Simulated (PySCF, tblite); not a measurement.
# C₅H₁₅NOSi₂: geometry, infrared bands and NMR shifts

What infrared bands and NMR shifts should C₅H₁₅NOSi₂ (`C=C(C)[Si@H](C[SiH2]N)OC`) show?

The runs use tblite 0.8.0 and PySCF 2.14.0, with density-fitted response routines of our own; the level of theory stands in each step. All values are computed, except where a source is named. Atoms count from 0, in the outputs and in this text.

## (1) The starting structure

24 atoms, charge 0, multiplicity 1; geometry from: force field or distance geometry start.

Bonds of the start (Å): C0–C1 1.33, C1–C2 1.50, C1–Si3 1.85, Si3–C4 1.88, C4–Si5 1.87, Si5–N6 1.79, Si3–O7 1.71, O7–C8 1.38, C0–H9 1.11, C0–H10 1.07, C2–H11 1.12, C2–H12 1.13, C2–H13 1.10, Si3–H14 1.47, C4–H15 1.12, C4–H16 1.10, Si5–H17 1.48, Si5–H18 1.45, N6–H19 1.03, N6–H20 1.03, C8–H21 1.09, C8–H22 1.12, C8–H23 1.11.

## (2) Relaxing the molecule with GFN2-xTB

What the job is given:

```
{"job": {"kind": "relax", "xc": "GFN2-xTB", "basis": "xTB"}, "charge": 0, "multiplicity": 1}
C     -2.878000     0.346600    -0.023000
C     -1.946600    -0.494600    -0.469100
C     -2.384800    -1.917200    -0.646300
Si    -0.213000     0.051400    -0.808300
C      0.870800    -0.099000     0.714800
Si     2.394100    -1.039000     0.190900
N      3.713900     0.149400    -0.022100
O     -0.109300     1.653800    -1.389600
C     -0.136800     2.510800    -0.314500
H     -3.873400    -0.110100     0.142800
H     -2.719600     1.385400     0.158800
H     -2.494600    -2.445200     0.338300
H     -3.401200    -1.937600    -1.140700
H     -1.637300    -2.466200    -1.246900
H      0.313200    -0.882000    -1.819400
H      1.140600     0.916400     1.114700
H      0.372400    -0.605100     1.553800
H      2.838400    -2.000400     1.231400
H      2.128800    -1.710400    -1.063300
H      3.823300     0.478700    -0.992400
H      4.604500    -0.134300     0.416300
H     -0.468000     2.079900     0.634500
H     -0.826500     3.353100    -0.561500
H      0.877300     2.935200    -0.158400
```

Run with:

```bash
$ OMP_NUM_THREADS=1 python probes_run.py task.json out
```

This one command runs all jobs of the session in turn.

Output:

```text
step      E/eV     max force
  0    -783.02136    2.409
  1    -783.31379    1.040
  2    -783.38903    0.761
  3    -783.43477    0.701
  4    -783.49951    0.545
  5    -783.55634    0.546
  6    -783.60131    0.474
  7    -783.65079    0.524
  8    -783.69718    0.474
  9    -783.73466    0.405
 10    -783.76208    0.329
 11    -783.78568    0.329
 12    -783.80924    0.416
 13    -783.82981    0.302
 14    -783.84286    0.218
 15    -783.85127    0.204
 16    -783.85945    0.206
 17    -783.86847    0.199
 18    -783.87805    0.222
 19    -783.88708    0.226
 20    -783.89529    0.233
 21    -783.90279    0.257
 22    -783.90951    0.217
 23    -783.91515    0.134
 24    -783.91952    0.145
 25    -783.92313    0.141
 26    -783.92654    0.149
 27    -783.92969    0.120
 28    -783.93250    0.109
 29    -783.93531    0.099
 30    -783.93855    0.179
 31    -783.94235    0.212
 32    -783.94630    0.159
 33    -783.94994    0.137
 34    -783.95352    0.125
 35    -783.95765    0.214
 36    -783.96217    0.228
 37    -783.96638    0.155
 38    -783.96992    0.130
 39    -783.97257    0.230
 40    -783.97481    0.235
 41    -783.97791    0.157
 42    -783.98090    0.089
 43    -783.98267    0.106
 44    -783.98538    0.117
 45    -783.98830    0.116
 46    -783.99160    0.126
 47    -783.99489    0.113
 48    -783.99799    0.147
 49    -784.00112    0.137
 50    -784.00338    0.137
 51    -784.00491    0.132
 52    -784.00634    0.096
 53    -784.00818    0.103
 54    -784.01029    0.093
 55    -784.01212    0.098
 56    -784.01415    0.110
 57    -784.01618    0.113
 58    -784.01822    0.097
 59    -784.01998    0.100
 60    -784.02160    0.097
 61    -784.02348    0.127
 62    -784.02570    0.112
 63    -784.02842    0.085
 64    -784.03083    0.098
 65    -784.03281    0.104
 66    -784.03535    0.101
 67    -784.03811    0.104
 68    -784.04024    0.097
 69    -784.04166    0.082
 70    -784.04283    0.083
 71    -784.04409    0.087
 72    -784.04542    0.070
 73    -784.04655    0.059
 74    -784.04745    0.069
 75    -784.04883    0.079
 76    -784.05032    0.077
 77    -784.05165    0.070
 78    -784.05257    0.058
 79    -784.05346    0.061
 80    -784.05452    0.078
 81    -784.05599    0.096
 82    -784.05755    0.103
 83    -784.05914    0.079
 84    -784.06111    0.090
 85    -784.06326    0.098
 86    -784.06508    0.087
 87    -784.06648    0.130
 88    -784.06793    0.105
 89    -784.06945    0.081
 90    -784.07092    0.068
 91    -784.07179    0.081
 92    -784.07297    0.075
 93    -784.07396    0.083
 94    -784.07484    0.068
 95    -784.07540    0.041
 96    -784.07576    0.037
 97    -784.07604    0.048
 98    -784.07635    0.054
 99    -784.07670    0.042
100    -784.07701    0.031
101    -784.07725    0.034
102    -784.07751    0.043
103    -784.07794    0.059
104    -784.07860    0.065
105    -784.07933    0.064
106    -784.07995    0.049
107    -784.08046    0.043
108    -784.08104    0.048
109    -784.08168    0.048
110    -784.08224    0.042
111    -784.08263    0.040
112    -784.08300    0.046
113    -784.08358    0.055
114    -784.08441    0.049
115    -784.08523    0.060
116    -784.08581    0.056
117    -784.08622    0.042
118    -784.08663    0.039
119    -784.08706    0.053
120    -784.08741    0.035
121    -784.08768    0.034
122    -784.08797    0.034
123    -784.08835    0.040
124    -784.08886    0.056
125    -784.08936    0.050
126    -784.08979    0.035
127    -784.09021    0.039
128    -784.09074    0.058
129    -784.09130    0.048
130    -784.09179    0.047
131    -784.09207    0.028
132    -784.09228    0.032
133    -784.09244    0.029
134    -784.09268    0.034
135    -784.09296    0.039
136    -784.09335    0.046
137    -784.09385    0.049
138    -784.09444    0.050
139    -784.09510    0.047
140    -784.09582    0.063
141    -784.09659    0.078
142    -784.09734    0.063
143    -784.09814    0.090
144    -784.09899    0.071
145    -784.09965    0.072
146    -784.10063    0.067
147    -784.10185    0.087
148    -784.10313    0.101
149    -784.10455    0.080
150    -784.10499    0.122
151    -784.10623    0.066
152    -784.10663    0.043
153    -784.10721    0.036
154    -784.10755    0.043
155    -784.10812    0.056
156    -784.10840    0.048
157    -784.10863    0.040
158    -784.10891    0.051
159    -784.10928    0.046
160    -784.10969    0.040
161    -784.10996    0.038
162    -784.11022    0.027
163    -784.11044    0.028
164    -784.11067    0.031
165    -784.11090    0.033
166    -784.11111    0.033
167    -784.11129    0.022
168    -784.11148    0.027
169    -784.11171    0.029
170    -784.11195    0.035
171    -784.11216    0.033
172    -784.11231    0.029
173    -784.11244    0.024
174    -784.11256    0.024
175    -784.11266    0.018
176    -784.11274    0.023
177    -784.11283    0.024
178    -784.11297    0.029
179    -784.11319    0.040
180    -784.11349    0.041
181    -784.11385    0.054
182    -784.11422    0.050
183    -784.11454    0.044
184    -784.11481    0.039
185    -784.11510    0.042
186    -784.11542    0.052
187    -784.11573    0.041
188    -784.11600    0.033
189    -784.11624    0.030
190    -784.11646    0.033
191    -784.11668    0.032
192    -784.11687    0.033
193    -784.11704    0.026
194    -784.11720    0.039
195    -784.11738    0.039
196    -784.11755    0.028
197    -784.11767    0.022
198    -784.11775    0.019
199    -784.11782    0.022
200    -784.11794    0.025
201    -784.11806    0.026
202    -784.11819    0.020
203    -784.11832    0.026
204    -784.11848    0.026
205    -784.11869    0.039
206    -784.11898    0.063
207    -784.11938    0.080
208    -784.11987    0.083
209    -784.12034    0.069
210    -784.12071    0.040
211    -784.12096    0.050
212    -784.12119    0.046
213    -784.12145    0.033
214    -784.12188    0.039
215    -784.12214    0.041
216    -784.12244    0.028
217    -784.12265    0.034
218    -784.12289    0.058
219    -784.12313    0.050
220    -784.12336    0.032
221    -784.12358    0.030
222    -784.12374    0.025
223    -784.12388    0.022
224    -784.12405    0.025
225    -784.12425    0.028
226    -784.12444    0.030
227    -784.12456    0.021
228    -784.12464    0.021
229    -784.12473    0.025
230    -784.12483    0.022
231    -784.12494    0.026
232    -784.12508    0.030
233    -784.12525    0.038
234    -784.12553    0.037
235    -784.12609    0.046
236    -784.12667    0.055
237    -784.12728    0.062
238    -784.12626    0.167
239    -784.12795    0.077
240    -784.12816    0.063
241    -784.12891    0.065
242    -784.12954    0.078
243    -784.13028    0.044
244    -784.13184    0.058
245    -784.13254    0.056
246    -784.13251    0.215
247    -784.13465    0.123
248    -784.13573    0.060
249    -784.13683    0.059
250    -784.13764    0.072
251    -784.13886    0.082
252    -784.13980    0.081
253    -784.14086    0.063
254    -784.14169    0.064
255    -784.14236    0.075
256    -784.14282    0.033
257    -784.14313    0.032
258    -784.14325    0.029
259    -784.14345    0.023
260    -784.14356    0.021
261    -784.14365    0.018
262    -784.14373    0.021
263    -784.14381    0.017
264    -784.14389    0.018
265    -784.14397    0.023
266    -784.14406    0.022
267    -784.14415    0.016
268    -784.14424    0.020
269    -784.14435    0.023
270    -784.14448    0.025
271    -784.14459    0.020
272    -784.14467    0.018
273    -784.14473    0.016
274    -784.14478    0.017
275    -784.14485    0.020
276    -784.14493    0.021
277    -784.14504    0.023
278    -784.14519    0.035
279    -784.14538    0.041
280    -784.14554    0.029
281    -784.14565    0.028
282    -784.14573    0.024
283    -784.14580    0.020
284    -784.14592    0.018
285    -784.14597    0.020
286    -784.14604    0.019
287    -784.14609    0.017
288    -784.14615    0.020
289    -784.14621    0.020
290    -784.14625    0.018
291    -784.14629    0.016
292    -784.14633    0.016
293    -784.14639    0.012
294    -784.14643    0.011
295    -784.14646    0.010
296    -784.14647    0.007
```

Wall time 3.5 s (1 thread of Arm Neoverse V1, shared host); peak memory 0.19 GiB.

Along the way: (not every step is listed)

```
step  energy from step 0 (eV)  largest force (eV/Å)
   0                   0.0000                2.4095
   1                  -0.2924                1.0405
   2                  -0.3677                0.7613
   3                  -0.4134                0.7006
   4                  -0.4782                0.5450
   5                  -0.5350                0.5463
   6                  -0.5800                0.4744
   7                  -0.6294                0.5238
   8                  -0.6758                0.4738
  36                  -0.9408                0.2283
  64                  -1.0095                0.0981
  92                  -1.0516                0.0746
 120                  -1.0661                0.0349
 148                  -1.0818                0.1006
 176                  -1.0914                0.0232
 204                  -1.0971                0.0264
 232                  -1.1037                0.0300
 260                  -1.1222                0.0212
 288                  -1.1248                0.0195
 291                  -1.1249                0.0160
 292                  -1.1250                0.0161
 293                  -1.1250                0.0124
 294                  -1.1251                0.0107
 295                  -1.1251                0.0103
 296                  -1.1251                0.0073
```

Distances of close pairs at the start and the end, largest changes first:

```
   bond  before (Å)  after (Å)  change (Å)
 Si3–O7       1.708      1.633      -0.074
 Si5–N6       1.789      1.722      -0.066
 C1–Si3       1.849      1.896      +0.047
 C2–H12       1.130      1.088      -0.042
 C4–Si5       1.865      1.899      +0.034
 C2–H11       1.123      1.089      -0.034
 C4–H15       1.124      1.091      -0.033
Si5–H18       1.447      1.474      +0.027
```

The next job starts from the end point, and lists it.

(Continued in part 2 of 2.)
